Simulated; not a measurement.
# Cd: one candidate structure, part 2 of 3

Where does Cd go from the start given, alpha-gallium type (Cmce, No. 64)?

DFT PBE, scalar-relativistic, plane waves, PAW. The steps go on from the part before.

## Step 4: The relaxation

Input file input.yaml:

```yaml
crystal:
  lattice:
    - [2.5294086859, -4.2077329106, 0.0]
    - [2.5294086859, 4.2077329106, 0.0]
    - [0.0, 0.0, 5.2048699245]
  atoms:
    - { symbol: Cd, position: [0.160298108, 0.839701892, 0.0894060198] }
    - { symbol: Cd, position: [0.660298108, 0.339701892, 0.4105939802] }
    - { symbol: Cd, position: [0.839701892, 0.160298108, 0.9105939802] }
    - { symbol: Cd, position: [0.339701892, 0.660298108, 0.5894060198] }
basis:
  ecutwfc: 420
kpoints:
  mp_grid: { grid: [10, 10, 10] }
hamiltonian:
  xc: pbe
scf:
  occupations: { method: gaussian, width: 0.1 }
output:
  forces: true
  stress: true
  eigenvalues: true
relax:
  adjacent_minimum: "off"
  f_tol: 0.01
  max_steps: 80
  cell: { stress_tol: 0.05 }
```

What it wrote:

```text
Warning: RAYON_NUM_THREADS=1 ignored (pool sized by the plan → 1); use --threads N
Engine: dft, x86_64-unknown-linux-gnu
Pseudopotentials: kind: paw
Pseudopotential: Cd, paw, valence charge 20, recommended cutoff 420 eV (normal), Cd.paw
Functional definition: PBE
  parameter kappa = 0.804
  parameter beta = 0.06672455060314922
  exchange = pbe_x(kappa = kappa, mu = beta*pi^2/3)
  correlation = pbe_c(beta = beta)
Crystal: 4 atoms, lattice volume = 110.792 Å³
Basis set: ecut = 420 eV, 2163 PW (Γ), exchange–correlation on 72×72×72 points (8 copies of the dense FFT grid, shifted against one another)
Bands: 48, of which v1, the nominal top of the filled ones, is band 40 counted from 1 (39 counted from 0)
Symmetry: 8 space group operations
Space group: Cmce (ITA 64), of the structure as read, at distance tolerance 4.8e-5 Å
k-points: 186 of 1000
Non-local potential: Cd, projectors of the file, l = 0: 3, l = 1: 2, l = 2: 2, l = 3: 1
PAW form: soft (Blöchl's): semilocal exchange-correlation on the pseudo side does not see the compensation charge
PAW one-centre angular grid: Cd, 590 points (default); XC on 64 Gauss nodes
Initial density: superposition of atomic densities (neutral atoms: chi_scale 0, normalization atom), corrected by the library's trained network
Initial wavefunctions: pseudopotential atomic-orbital guess
Functional: x = pbe(κ = 0.804, μ = 0.2195149727645171), c = pbe(β = 0.06672455060314922)
SCF iter   1: F=—  HF=-33017.333022 eV  |F-HF|=—  |Δ(HF+E_count)|=         —  Δρ=9.02e-4  dr2=1.00e-3  ethr=1.77e-3  ⟨swp⟩=6.2  Hψ=30942  notcnv=0  defer=57
preconditioner: auto → LDOS  [metal: Δε(μ)=0.004 eV  Ē_g=12.080 eV  σ=0.100 eV  W_gap=0.02  n_scr=28 (ndim 8)  ℏωp=24.4 eV  f_vac=0.095  D(μ)=1.60/eV (n_scr^D=8)  β→1.0]
SCF iter   2: F=—  HF=-33017.334182 eV  |F-HF|=—  |Δ(HF+E_count)|=   1.16e-3  Δρ=9.06e-4  dr2=8.45e-4  ethr=1.26e-6  ⟨swp⟩=2.0  Hψ=17843  notcnv=0  defer=92
SCF iter   3: F=—  HF=-33017.333922 eV  |F-HF|=—  |Δ(HF+E_count)|=   2.60e-4  Δρ=1.99e-4  dr2=3.41e-5  ethr=1.06e-6  ⟨swp⟩=2.4  Hψ=14428  notcnv=0  defer=92
SCF iter   4: F=—  HF=-33017.333933 eV  |F-HF|=—  |Δ(HF+E_count)|=   1.14e-5  Δρ=3.99e-5  dr2=2.62e-6  ethr=4.27e-8  ⟨swp⟩=2.0  Hψ=12973  notcnv=0  defer=92
SCF iter   5: F=—  HF=-33017.333934 eV  |F-HF|=—  |Δ(HF+E_count)|=   9.73e-7  Δρ=1.83e-5  dr2=3.73e-7  ethr=3.28e-9  ⟨swp⟩=2.0  Hψ=12932  notcnv=0  defer=92
SCF iter   6: F=-33017.333934 eV  HF=-33017.333934 eV  |F-HF|=9.42e-9  |Δ(HF+E_count)|=   4.01e-8  Δρ=3.14e-6  dr2=1.19e-8  ethr=1.25e-10  ⟨swp⟩=8.3  Hψ=37295  notcnv=0
SCF 1 converged in 6 iterations: F = -33017.333934 eV  dr2 = 1.19e-8
relax step   1: F+E_penalty+E_count = -33017.33393428 eV  Δ(F+E_penalty+E_count) = +0.000e0 eV  max|allowed force component| = 6.456e-2 eV/Å  Δτ_max = 0.0000 Å  P = +0.325 GPa  Ω = 110.792 Å³  (6 SCF iters, dr2 threshold 1.00e-7 eV, accepted)
Crystal: 4 atoms, lattice volume = 111.953 Å³
Basis set: ecut = 420 eV, 2187 PW (Γ), exchange–correlation on 72×72×72 points (8 copies of the dense FFT grid, shifted against one another)
Initial density: handed on by an earlier stage of this run
Initial wavefunctions: those handed on with the density
iter 1 solved again at ethr=9.92e-7 eV; its pass at ethr=3.10e-3 eV (dr2=7.94e-4 eV) is discarded
SCF iter   1: F=—  HF=-33017.346865 eV  |F-HF|=—  |Δ(HF+E_count)|=         —  Δρ=9.37e-4  dr2=8.06e-4  ethr=9.92e-7  ⟨swp⟩=2.1  Hψ=43635  notcnv=0
preconditioner: auto → LDOS  [metal: Δε(μ)=0.010 eV  Ē_g=12.030 eV  σ=0.100 eV  W_gap=0.06  n_scr=28 (ndim 8)  ℏωp=24.3 eV  f_vac=0.099  D(μ)=1.49/eV (n_scr^D=8)  β→1.0]
SCF iter   2: F=—  HF=-33017.346959 eV  |F-HF|=—  |Δ(HF+E_count)|=   9.41e-5  Δρ=5.99e-4  dr2=3.46e-4  ethr=9.92e-7  ⟨swp⟩=2.0  Hψ=13441  notcnv=0
SCF iter   3: F=—  HF=-33017.346867 eV  |F-HF|=—  |Δ(HF+E_count)|=   9.20e-5  Δρ=2.07e-4  dr2=3.80e-5  ethr=4.32e-7  ⟨swp⟩=2.0  Hψ=14673  notcnv=0
SCF iter   4: F=—  HF=-33017.346860 eV  |F-HF|=—  |Δ(HF+E_count)|=   6.98e-6  Δρ=5.57e-5  dr2=3.29e-6  ethr=4.75e-8  ⟨swp⟩=2.0  Hψ=13379  notcnv=0
SCF iter   5: F=-33017.346860 eV  HF=-33017.346860 eV  |F-HF|=1.53e-7  |Δ(HF+E_count)|=   5.49e-7  Δρ=1.07e-5  dr2=1.01e-7  ethr=5.00e-10  ⟨swp⟩=2.5  Hψ=31397  notcnv=0
SCF 2 converged in 5 iterations: F = -33017.346860 eV  dr2 = 1.01e-7
relax step   2: F+E_penalty+E_count = -33017.34685993 eV  Δ(F+E_penalty+E_count) = -1.293e-2 eV  max|allowed force component| = 3.258e-2 eV/Å  Δτ_max = 0.0255 Å  P = -0.007 GPa  Ω = 111.953 Å³  energy of the carried Pulay correction = -3.608e-4 eV  (5 SCF iters, dr2 threshold 4.00e-7 eV, accepted)
Crystal: 4 atoms, lattice volume = 112.778 Å³
Basis set: ecut = 420 eV, 2179 PW (Γ), exchange–correlation on 72×72×72 points (8 copies of the dense FFT grid, shifted against one another)
iter 1 solved again at ethr=9.14e-6 eV; its pass at ethr=3.10e-3 eV (dr2=7.31e-3 eV) is discarded
SCF iter   1: F=—  HF=-33017.363954 eV  |F-HF|=—  |Δ(HF+E_count)|=         —  Δρ=2.85e-3  dr2=7.52e-3  ethr=9.14e-6  ⟨swp⟩=2.1  Hψ=48450  notcnv=0
preconditioner: auto → LDOS  [metal: Δε(μ)=0.010 eV  Ē_g=11.985 eV  σ=0.100 eV  W_gap=0.05  n_scr=24 (ndim 8)  ℏωp=24.2 eV  f_vac=0.100  D(μ)=1.58/eV (n_scr^D=8)  β→1.0]
SCF iter   2: F=—  HF=-33017.364966 eV  |F-HF|=—  |Δ(HF+E_count)|=   1.01e-3  Δρ=1.40e-3  dr2=2.52e-3  ethr=9.14e-6  ⟨swp⟩=2.0  Hψ=13392  notcnv=0
SCF iter   3: F=—  HF=-33017.364296 eV  |F-HF|=—  |Δ(HF+E_count)|=   6.70e-4  Δρ=4.35e-4  dr2=2.24e-4  ethr=3.15e-6  ⟨swp⟩=2.0  Hψ=13390  notcnv=0
SCF iter   4: F=—  HF=-33017.364332 eV  |F-HF|=—  |Δ(HF+E_count)|=   3.57e-5  Δρ=8.52e-5  dr2=9.44e-6  ethr=2.80e-7  ⟨swp⟩=2.0  Hψ=13386  notcnv=0
SCF iter   5: F=—  HF=-33017.364333 eV  |F-HF|=—  |Δ(HF+E_count)|=   1.16e-6  Δρ=2.84e-5  dr2=7.76e-7  ethr=1.18e-8  ⟨swp⟩=2.0  Hψ=13390  notcnv=0
SCF iter   6: F=-33017.364333 eV  HF=-33017.364333 eV  |F-HF|=1.70e-9  |Δ(HF+E_count)|=   1.96e-7  Δρ=6.46e-6  dr2=3.33e-8  ethr=5.00e-10  ⟨swp⟩=5.4  Hψ=34990  notcnv=0
SCF 3 converged in 6 iterations: F = -33017.364333 eV  dr2 = 3.33e-8
relax step   3: F+E_penalty+E_count = -33017.36433317 eV  Δ(F+E_penalty+E_count) = -1.747e-2 eV  max|allowed force component| = 4.895e-2 eV/Å  Δτ_max = 0.0778 Å  P = -0.387 GPa  Ω = 112.778 Å³  energy of the carried Pulay correction = -6.136e-4 eV  (6 SCF iters, dr2 threshold 4.00e-7 eV, accepted)
[... from here on, the SCF cycles and remarks between the steps are left out ...]
relax step   4: F+E_penalty+E_count = -33017.41999591 eV  Δ(F+E_penalty+E_count) = -5.566e-2 eV  max|allowed force component| = 6.010e-2 eV/Å  Δτ_max = 0.0793 Å  P = -0.679 GPa  Ω = 110.976 Å³  energy of the carried Pulay correction = -5.770e-5 eV  (6 SCF iters, dr2 threshold 4.00e-7 eV, accepted)
relax step   5: F+E_penalty+E_count = -33017.50090356 eV  Δ(F+E_penalty+E_count) = -8.091e-2 eV  max|allowed force component| = 9.206e-2 eV/Å  Δτ_max = 0.0695 Å  P = -0.616 GPa  Ω = 107.401 Å³  energy of the carried Pulay correction = +1.084e-3 eV  (6 SCF iters, dr2 threshold 4.00e-7 eV, accepted)
relax step   6: F+E_penalty+E_count = -33017.60118602 eV  Δ(F+E_penalty+E_count) = -1.003e-1 eV  max|allowed force component| = 4.456e-2 eV/Å  Δτ_max = 0.1548 Å  P = -0.917 GPa  Ω = 103.966 Å³  energy of the carried Pulay correction = +2.233e-3 eV  (6 SCF iters, dr2 threshold 4.00e-7 eV, accepted)
relax step   7: F+E_penalty+E_count = -33017.68391232 eV  Δ(F+E_penalty+E_count) = -8.273e-2 eV  max|allowed force component| = 4.782e-2 eV/Å  Δτ_max = 0.0860 Å  P = -0.227 GPa  Ω = 98.525 Å³  energy of the carried Pulay correction = +4.165e-3 eV  (6 SCF iters, dr2 threshold 4.00e-7 eV, accepted)
relax step   8: F+E_penalty+E_count = -33017.73501540 eV  Δ(F+E_penalty+E_count) = -5.110e-2 eV  max|allowed force component| = 6.199e-2 eV/Å  Δτ_max = 0.1023 Å  P = -0.226 GPa  Ω = 95.063 Å³  energy of the carried Pulay correction = +5.473e-3 eV  (6 SCF iters, dr2 threshold 4.00e-7 eV, accepted)
relax step   9: F+E_penalty+E_count = -33017.77241779 eV  Δ(F+E_penalty+E_count) = -3.740e-2 eV  max|allowed force component| = 2.094e-2 eV/Å  Δτ_max = 0.1996 Å  P = +2.476 GPa  Ω = 89.415 Å³  energy of the carried Pulay correction = +7.755e-3 eV  (6 SCF iters, dr2 threshold 4.00e-7 eV, accepted)
relax step  10: F+E_penalty+E_count = -33017.75956003 eV  Δ(F+E_penalty+E_count) = +1.286e-2 eV  max|allowed force component| = 1.958e-1 eV/Å  Δτ_max = 0.1830 Å  P = +0.683 GPa  Ω = 91.301 Å³  energy of the carried Pulay correction = +6.971e-3 eV  (6 SCF iters, dr2 threshold 4.00e-7 eV, rejected (line search))
relax step  11: F+E_penalty+E_count = -33017.80599458 eV  Δ(F+E_penalty+E_count) = -3.358e-2 eV  max|allowed force component| = 1.373e-2 eV/Å  Δτ_max = 0.0087 Å  P = -0.244 GPa  Ω = 93.763 Å³  energy of the carried Pulay correction = +5.981e-3 eV  (10 SCF iters, accepted)
relax step  12: F+E_penalty+E_count = -33017.80582060 eV  Δ(F+E_penalty+E_count) = +1.740e-4 eV  max|allowed force component| = 4.727e-3 eV/Å  Δτ_max = 0.0293 Å  P = +0.099 GPa  Ω = 92.218 Å³  energy of the carried Pulay correction = +6.598e-3 eV  (5 SCF iters, dr2 threshold 4.00e-7 eV, rejected (line search))
relax step  13: F+E_penalty+E_count = -33017.80905765 eV  Δ(F+E_penalty+E_count) = -3.063e-3 eV  max|allowed force component| = 5.067e-3 eV/Å  Δτ_max = 0.0263 Å  P = -0.040 GPa  Ω = 92.904 Å³  energy of the carried Pulay correction = +6.323e-3 eV  (8 SCF iters, accepted)
relax step  14: F+E_penalty+E_count = -33017.80906683 eV  Δ(F+E_penalty+E_count) = -9.181e-6 eV  max|allowed force component| = 8.603e-4 eV/Å  Δτ_max = 0.0080 Å  P = +0.102 GPa  Ω = 92.618 Å³  energy of the carried Pulay correction = +6.437e-3 eV  (5 SCF iters, dr2 threshold 1.18e-7 eV, rejected (line search))
relax step  15: F+E_penalty+E_count = -33017.80940844 eV  Δ(F+E_penalty+E_count) = -3.508e-4 eV  max|allowed force component| = 2.130e-3 eV/Å  Δτ_max = 0.0054 Å  P = +0.004 GPa  Ω = 92.829 Å³  energy of the carried Pulay correction = +6.352e-3 eV  (7 SCF iters, accepted)
relax step  16: F+E_penalty+E_count = -33017.81540370 eV  Δ(F+E_penalty+E_count) = -5.995e-3 eV  max|allowed force component| = 2.125e-3 eV/Å  Δτ_max = 0.0000 Å  P = +0.183 GPa  Ω = 92.829 Å³  stress off target by 4.50e-1 GPa  SCF on the basis re-selected at this cell (its energy is not comparable with the rows above)  (6 SCF iters)
relax step  17: F+E_penalty+E_count = -33017.81601714 eV  Δ(F+E_penalty+E_count) = -6.134e-4 eV  max|allowed force component| = 4.725e-4 eV/Å  Δτ_max = 0.0033 Å  P = +0.041 GPa  Ω = 92.969 Å³  energy of the carried Pulay correction = -5.622e-5 eV  (4 SCF iters, dr2 threshold 4.00e-7 eV, accepted)
relax step  18: F+E_penalty+E_count = -33017.81601962 eV  Δ(F+E_penalty+E_count) = -2.476e-6 eV  max|allowed force component| = 1.054e-4 eV/Å  Δτ_max = 0.0007 Å  P = +0.001 GPa  Ω = 93.026 Å³  energy of the carried Pulay correction = -7.813e-5 eV  (4 SCF iters, dr2 threshold 2.43e-8 eV, accepted)
iter 1 solved again at ethr=2.78e-9 eV; its pass at ethr=3.10e-3 eV (dr2=2.23e-6 eV) is discarded
SCF iter   1: F=—  HF=-33017.816112 eV  |F-HF|=—  |Δ(HF+E_count)|=         —  Δρ=1.33e-5  dr2=2.92e-8  ethr=2.78e-9  ⟨swp⟩=3.8  Hψ=53440  notcnv=0
preconditioner: auto → Kerker (q_TF=auto, 2.661 Å⁻¹)  [metal: Δε(μ)=0.048 eV  Ē_g=12.488 eV  σ=0.100 eV  W_gap=0.26  n_scr=36 (ndim 8)  ℏωp=26.7 eV  f_vac=0.000  D(μ)=1.08/eV (n_scr^D=2)]
SCF iter   2: F=—  HF=-33017.816094 eV  |F-HF|=—  |Δ(HF+E_count)|=   1.83e-5  Δρ=6.64e-6  dr2=6.76e-9  ethr=3.65e-11  ⟨swp⟩=2.2  Hψ=14769  notcnv=0
SCF iter   3: F=—  HF=-33017.816094 eV  |F-HF|=—  |Δ(HF+E_count)|=   2.40e-8  Δρ=1.09e-6  dr2=3.15e-10  ethr=8.45e-12  ⟨swp⟩=2.1  Hψ=13452  notcnv=0
SCF iter   4: F=-33017.816094 eV  HF=-33017.816094 eV  |F-HF|=0.00e0  |Δ(HF+E_count)|=  4.80e-10  Δρ=1.72e-7  dr2=4.00e-11  ethr=1.00e-12  ⟨swp⟩=4.9  Hψ=31225  notcnv=0
SCF 19 converged in 4 iterations: F = -33017.816094 eV  dr2 = 4.00e-11
relax step  19: F+E_penalty+E_count = -33017.81609405 eV  Δ(F+E_penalty+E_count) = -7.444e-5 eV  max|allowed force component| = 1.064e-4 eV/Å  Δτ_max = 0.0000 Å  P = +0.000 GPa  Ω = 93.026 Å³  stress off target by 1.96e-3 GPa  SCF on the basis re-selected at this cell (its energy is not comparable with the rows above)  (4 SCF iters)
basis re-selected at this cell: Δ(F+E_penalty+E_count) = -7.444e-5 eV, ΔP = -0.000 GPa vs the last step (what re-selecting the basis moved, of the pressure what is left beyond the Pulay correction that the steps carried, after the strain that the cell walked since its last selection, with what the two solves' SCF thresholds leave and, on support functions, any second-order correction that the steps lacked; it is no measure of the basis error at this ecutwfc). This SCF's stress stands 1.96e-3 GPa from its target on what of the cell is left free (relax.cell.stress_tol is 5.00e-2 GPa) and its largest allowed force component is 1.06e-4 eV/Å (relax.f_tol is 1.00e-2 eV/Å): within both
SCF converged after 4 iterations
Free energy (F): -33017.816094 eV
Harris-Foulkes:  -33017.816094 eV  (|F-HF|=0.00e0)
Internal energy: -33017.810691 eV  (E = F + TS)
E sigma→0 (E₀):  -33017.813393 eV
Entropy (-TS):   -0.005403 eV (-1.351 meV/atom)
Fermi energy:    13.273939 eV
--- Per-component energies (eV) ---
  E_band       = -1675.421022
  E_kinetic    = 2018.351129
  E_local      = -12276.888906  (includes V_loc(G=0)·N_el)
  E_nonlocal   = 128.124905
  E_hartree    = 5748.217768
  E_xc         = -707.918126
  E_vxc        = -887.849665  (∫ρ·V_xc dr)
  E_paw        = -16328.353557  (= ΣΔE_a)
  E_vpaw       = -2153.594323  (= ΣTr[D̂ρ^β])
  E_aug_tail   = 0.000052  (compensation charges beyond the density's cutoff)
  E_ewald      = -11599.343956
  E_smearing   = -0.005403  (= −TS)
  E_closure    = 0.000000  (closes the sum)
  Σ components = -33017.816094   (vs F -33017.816094, Δ=0.00e0)
--- Forces (eV/Å), atoms counted from 1 ---
  atom   1  Cd     0.00000000    -0.00010637    -0.00004496
  atom   2  Cd    -0.00000000    -0.00010637     0.00004496
  atom   3  Cd     0.00000000     0.00010637     0.00004496
  atom   4  Cd    -0.00000000     0.00010637    -0.00004496
  max |Σ_I F_I| component: 1.36e-20 eV/Å
--- Stress (GPa, compression-positive) ---
       -0.000332       0.000000       0.000000
        0.000000      -0.001169       0.000000
        0.000000       0.000000       0.001960
  P = ⅓ Tr σ = 0.0002 GPa (0.002 kbar)
--- Band table (eV; the first three rows and the last of 186) ---
  k-point 0: bands = ["-89.6376", "-89.6346", "-89.6338", "-89.6338", "-50.7021", "-50.7004", "-50.7004", "-50.6956", "-50.6857", "-50.6857", "-50.6841", "-50.6841", "-50.6788", "-50.6755", "-50.6665", "-50.6564", "3.5354", "3.8192", "3.9041", "4.1055", "4.2007", "4.2007", "4.2314", "4.2314", "4.4541", "4.4541", "4.5107", "4.5700", "4.5701", "4.6091", "4.8221", "4.8221", "4.8908", "4.9822", "5.0207", "5.0971", "5.1283", "10.1791", "10.1791", "14.5270", "14.8083", "16.1456", "19.3758", "19.7597", "19.7598", "20.3845", "20.3847", "20.4841"]
  k-point 1: bands = ["-89.6375", "-89.6346", "-89.6341", "-89.6337", "-50.7019", "-50.7002", "-50.6987", "-50.6954", "-50.6879", "-50.6855", "-50.6837", "-50.6829", "-50.6788", "-50.6756", "-50.6674", "-50.6574", "3.5628", "3.8281", "3.9140", "4.1359", "4.1812", "4.2222", "4.2469", "4.2666", "4.3673", "4.4734", "4.5005", "4.5360", "4.5978", "4.6629", "4.7541", "4.8456", "4.8867", "5.0004", "5.0207", "5.0743", "5.1221", "9.1853", "11.2554", "14.6006", "14.8785", "16.1680", "18.9211", "19.4019", "19.4183", "19.5423", "20.7337", "21.4045"]
  k-point 2: bands = ["-89.6373", "-89.6345", "-89.6345", "-89.6336", "-50.7012", "-50.6983", "-50.6952", "-50.6949", "-50.6902", "-50.6870", "-50.6819", "-50.6818", "-50.6789", "-50.6758", "-50.6700", "-50.6604", "3.6429", "3.8544", "3.9420", "4.1867", "4.2204", "4.2375", "4.2779", "4.3194", "4.3275", "4.3766", "4.4710", "4.5654", "4.6111", "4.6352", "4.7571", "4.8270", "4.8742", "4.9421", "5.0090", "5.1038", "5.1431", "8.2808", "12.4076", "14.8180", "15.0864", "16.2363", "18.2194", "18.5121", "18.6593", "19.4806", "20.5260", "21.1799"]
  k-point 185: bands = ["-89.6352", "-89.6352", "-89.6347", "-89.6347", "-50.6984", "-50.6984", "-50.6940", "-50.6940", "-50.6817", "-50.6817", "-50.6801", "-50.6801", "-50.6783", "-50.6783", "-50.6770", "-50.6770", "4.1730", "4.1730", "4.2106", "4.2106", "4.2132", "4.2132", "4.2665", "4.2665", "4.5148", "4.5148", "4.5437", "4.5437", "4.5617", "4.5617", "4.5867", "4.5867", "4.6257", "4.6257", "4.6948", "4.6948", "11.2547", "11.2547", "11.8389", "11.8389", "12.3472", "12.3472", "12.5623", "12.5623", "20.6242", "20.6242", "21.1058", "21.1058"]
--- Relaxed structure (17 steps of the walk, 14 accepted, 2 SCFs on fresh bases) ---
  F+E_penalty+E_count = -33017.81609405 eV   max|allowed force component| = 1.064e-4 eV/Å   (the final SCF, on the basis selected at the relaxed cell)
  cell:  # Å, volume = 93.0259 Å³
    - [2.7537224556337137, -2.855484218390177, 0.0]
    - [2.7537224556337137, 2.855484218390177, 0.0]
    - [0.0, 0.0, 5.9152584873521254]
  atoms:
    - { symbol: Cd, position: [0.24997656347258607, 0.7500234365274139, 0.1250042099329337] }
    - { symbol: Cd, position: [0.7499765634725861, 0.2500234365274139, 0.3749957900670663] }
    - { symbol: Cd, position: [0.7500234365274139, 0.24997656347258607, 0.8749957900670663] }
    - { symbol: Cd, position: [0.2500234365274139, 0.7499765634725861, 0.6250042099329335] }
```

Run time: 8.6 min. Hardware: 1 thread of an x86-64 CPU, shared host; peak memory 0.93 GiB.

The steps of the relaxation:

```csv
step,E - E(step 1) (eV/cell),largest force component (eV/Å),pressure (GPa),volume (Å³)
1,0.0000,0.0646,0.33,110.79
2,-0.0129,0.0326,-0.01,111.95
3,-0.0304,0.0490,-0.39,112.78
4,-0.0861,0.0601,-0.68,110.98
5,-0.1670,0.0921,-0.62,107.40
6,-0.2673,0.0446,-0.92,103.97
7,-0.3500,0.0478,-0.23,98.52
8,-0.4011,0.0620,-0.23,95.06
9,-0.4385,0.0209,2.48,89.41
10,-0.4256,0.1958,0.68,91.30
11,-0.4721,0.0137,-0.24,93.76
12,-0.4719,0.0047,0.10,92.22
13,-0.4751,0.0051,-0.04,92.90
14,-0.4751,0.0009,0.10,92.62
15,-0.4755,0.0021,0.00,92.83
16,-0.4815,0.0021,0.18,92.83
17,-0.4821,0.0005,0.04,92.97
18,-0.4821,0.0001,0.00,93.03
19,-0.4822,0.0001,0.00,93.03
```

Step 1 is the start. Steps 16, 19 each repeat the geometry before them on a plane-wave basis chosen anew, so the energy can jump there without any move. The walk judges its steps with a correction for the finite basis (Pulay term) that this column leaves out, so accepted steps can climb here and lower ones be refused.

Lengths and angles in the start's conventional setting:

|  | before | after | change |
| --- | --- | --- | --- |
| a (Å) | 5.059 | 5.507 | +8.9 % |
| b (Å) | 8.415 | 5.711 | -32.1 % |
| c (Å) | 5.205 | 5.915 | +13.6 % |
| volume (Å³/atom) | 27.70 | 23.26 | -16.0 % |
| shortest distance (Å) | 2.854 | 2.958 | +3.6 % |
| space group (0.01 Å) | Cmce | Fmmm | changed |

(Continued in part 3 of 3.)
